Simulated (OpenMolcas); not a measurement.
# N: a chain of runs

Wanted: a series of 9 runs (ROHF/cc-pVDZ, CASSCF(5,4)/cc-pVDZ, CASPT2(5,4)/cc-pVDZ, CASPT2[IPEA 0](5,4)/cc-pVDZ, SC-NEVPT2(5,4)/cc-pVDZ, PC-NEVPT2(5,4)/cc-pVDZ, MC-PDFT[tPBE](5,4)/cc-pVDZ, MC-PDFT[ftPBE](5,4)/cc-pVDZ, and more) of N. 

The calculation is run with OpenMolcas 26.06.

70 further runs of the same task are left out: 70 set aside as unsound or not needed.

**1. The energy at ROHF/cc-pVDZ (run 1)**

The input, step1.inp:

```
* N Hartree-Fock

&GATEWAY
 BasLib
 $CurrDir
 Coord
 1
 bohr
 N      0.00000000     0.00000000     0.00000000
 Basis
 cc-pVDZ
 Group
 NoSym

&SEWARD

&SCF
 UHF
 Spin
 4
 PrOrbitals
 1

&RASSCF
 FileOrb
 $Project.UnaOrb
 Spin
 4
 Nactel
 3 0 0
 Inactive
 2
 Ras2
 3
 OutOrbitals
 Canonical
 OrbListing
 Nothing
```

The basis set cc-pVDZ is read from a file made from the Basis Set Exchange's data (not shown).

The run is started by

```console
$ export MOLCAS_MEM=1860
$ pymolcas step1.inp > step1.log
```

The program printed:

```text
--- Start Module: gateway ---
[...]
--- Stop Module: gateway /rc=_RC_ALL_IS_WELL_ ---
[...]
      Basis functions           14
[...]
--- Start Module: scf ---
[...]
       Convergence after   9 Iterations
[...]
::    Total SCF energy                                -54.3911145622
[...]
      Total spin, S                                     1.5010073934
[...]
--- Stop Module: scf /rc=_RC_ALL_IS_WELL_ ---
[...]
--- Start Module: rasscf ---
[...]
      Number of active orbitals                  3
[...]
      Spin quantum number                      1.5
[...]
      Active orbitals                            3
[...]
      Number of CSFs                             1
[...]
      Number of root(s) required                 1
[...]
      Convergence after  6 iterations
[...]
      printout of CI-coefficients larger than  0.05 for root  1
      energy=     -54.388414
      conf/sym  111     Coeff  Weight
             1  uuu   1.00000 1.00000
      Natural orbitals and occupation numbers for root  1
      sym 1:   1.000000   1.000000   1.000000
      ************************************************************************************************************************
      *                                                    Final results                                                     *
[...]
::    RASSCF root number  1 Total energy:    -54.38841424
[...]
      Total electronic charge=    7.000000
      Total            charge=   -0.000000
[...]
      Dipole Moment (debye):
      Origin of the operator (angstrom)=    0.0000    0.0000    0.0000
                   X=  3.7114E-16               Y=  1.4269E-16               Z= -1.9989E-16           Total=  4.4504E-16
      Quadrupole Moment (debye*angstrom):
[...]
--- Stop Module: rasscf /rc=_RC_ALL_IS_WELL_ ---
[...]
```

Run time: 5.7 s. Hardware: 1 thread of AMD EPYC 7R43 (Zen 3), shared host; peak memory 0.37 GiB.

**2. The N atom: a single-point energy at CASSCF(5,4)/cc-pVDZ (run 2)**

The input, step2.inp:

```
&gateway
  baslib=$CurrDir
  coord
  1
  bohr
  N      0.00000000     0.00000000     0.00000000
  basis=cc-pVDZ
  group=NoSym

&seward

&rasscf
  fileorb=$CurrDir/step1.RasOrb
  spin=4
  nactel=5 0 0
  inactive=1
  ras2=4
  orblisting=Nothing
  orbappear=Compact
```

The basis set cc-pVDZ is read from a file made from the Basis Set Exchange's data (not shown).

Run the same way, it converges to -54.38841 Eh (log not shown).

Run 3 isn't shown in full; the table further down has it.

**3. The N atom: the energy at CASPT2[IPEA 0](5,4)/cc-pVDZ (run 4)**

The input, step4.inp:

```
&GATEWAY
  BASLIB=$CurrDir
  COORD
  1
  bohr
  N      0.00000000     0.00000000     0.00000000
  BASIS=cc-pVDZ
  GROUP=NoSym

&SEWARD

&RASSCF
  FILEORB=$CurrDir/step2.RasOrb
  SPIN=4
  NACTEL=5 0 0
  INACTIVE=1
  RAS2=4
  ORBLISTING=Nothing
  ORBAPPEAR=Compact

&CASPT2
  IPEA=0
  IMAGINARY=0.1
  FROZEN=1
```

The basis set cc-pVDZ is read from a file made from the Basis Set Exchange's data (not shown).

Run the same way, it converges to -54.47137 Eh (log not shown).

Runs 5 to 8 aren't shown in full; the table further down has their settings and results.

**4. The N atom: the energy at MRCI(5,4)/cc-pVDZ (run 9)**

The input, step9.input:

```
* N MRCI
&GATEWAY
BasLib
$CurrDir
Coord
1
bohr
N      0.00000000     0.00000000     0.00000000
Basis
cc-pVDZ
Group
NoSym
&SEWARD
&RASSCF
FileOrb
$CurrDir/step2.RasOrb
Spin
4
Nactel
5 0 0
Inactive
1
Ras2
4
OrbListing
Nothing
OrbAppear
Compact
&MOTRA
LumOrb
Frozen
1
&GUGA
Electrons
5
Spin
4
Inactive
0
Active
4
CIAll
1
&MRCI
SDCI
```

The basis set cc-pVDZ is read from a file made from the Basis Set Exchange's data (not shown).

The run is started by

```console
$ export MOLCAS_MEM=1860
$ pymolcas step9.input > step9.log
```

The program printed:

```text
--- Start Module: gateway ---
[...]
--- Stop Module: gateway /rc=_RC_ALL_IS_WELL_ ---
[...]
      Basis functions           14
[...]
      Number of active orbitals                  4
[...]
      Spin quantum number                      1.5
[...]
      Active orbitals                            4
[...]
      Number of CSFs                             4
[...]
      Number of root(s) required                 1
[...]
      Convergence after  4 iterations
[...]
      printout of CI-coefficients larger than  0.05 for root  1
      energy=     -54.388414
      conf/sym  1111     Coeff  Weight
             1  2uuu   1.00000 1.00000
      Natural orbitals and occupation numbers for root  1
      sym 1:   2.000000   1.000000   1.000000   1.000000
      ************************************************************************************************************************
      *                                                    Final results                                                     *
[...]
::    RASSCF root number  1 Total energy:    -54.38841424
[...]
      Dipole Moment (debye):
      Origin of the operator (angstrom)=    0.0000    0.0000    0.0000
                   X= -4.1569E-15               Y=  1.4157E-13               Z=  1.0241E-13           Total=  1.7478E-13
      Quadrupole Moment (debye*angstrom):
[...]
--- Start Module: guga ---
[...]
--- Stop Module: guga /rc=_RC_ALL_IS_WELL_ ---
[...]
       (But an ACPF correction will be computed)
       USE THE DEFAULT ACPF G-VALUE GFAC=  0.40000000000000002
[...]
                      CI ENERGY:   -54.47714003
[...]
                ACPF CORRECTION:    -0.00162361
[...]
      Total electronic charge=    7.000000
      Total            charge=    0.000000
[...]
     ACPF CORRECTION:     -0.00162361
[...]
  CI State   1     Total energy:    -54.47714003     QDav:     -0.00273944     QACPF:     -0.00162361
[...]
```

Wall time 4.8 s (1 thread of AMD EPYC 7R43 (Zen 3), shared host); peak memory 0.37 GiB.

**5. The series**

| run | level | active rule | inactive | energy (Eh) | dipole moment (D) of the reference | wall time |
| --- | --- | --- | --- | --- | --- | --- |
| 1 | ROHF/cc-pVDZ | – | – | -54.388414 | 0.00 | 5.7 s |
| 2 | CASSCF(5,4)/cc-pVDZ | full valence | 1 | -54.388414 | 0.00 | 4.2 s |
| 3 | CASPT2(5,4)/cc-pVDZ | full valence | 1 | -54.465227 | 0.00 | 3.9 s |
| 4 | CASPT2[IPEA 0](5,4)/cc-pVDZ | full valence | 1 | -54.471374 | 0.00 | 4.8 s |
| 5 | SC-NEVPT2(5,4)/cc-pVDZ | full valence | 1 | -54.460254 | 0.00 | 4.2 s |
| 6 | PC-NEVPT2(5,4)/cc-pVDZ | full valence | 1 | -54.460307 | 0.00 | 4.2 s |
| 7 | MC-PDFT[tPBE](5,4)/cc-pVDZ | full valence | 1 | -54.515915 | 0.00 | 4.5 s |
| 8 | MC-PDFT[ftPBE](5,4)/cc-pVDZ | full valence | 1 | -54.528348 | 0.00 | 3.9 s |
| 9 | MRCI(5,4)/cc-pVDZ | full valence | 1 | -54.477140 | 0.00 | 4.8 s |

**6. Summary of results**

| quantity | value |
| --- | --- |
| N atom, run 9: total energy | -54.47714 Eh |
| N atom, run 9: dipole moment (CASSCF density) | 0.00 D |

Below the ROHF energy at the same shape and in the same basis (cc-pVDZ): CASSCF(5,4) +0.0 mEh; CASPT2(5,4) -76.8 mEh; CASPT2[IPEA 0](5,4) -83.0 mEh; SC-NEVPT2(5,4) -71.8 mEh; PC-NEVPT2(5,4) -71.9 mEh; MRCI(5,4) -88.7 mEh. Active-space methods hold only the correlation inside their space unless a perturbation or CI step follows. All runs together took 40 s, the longest 5.7 s.
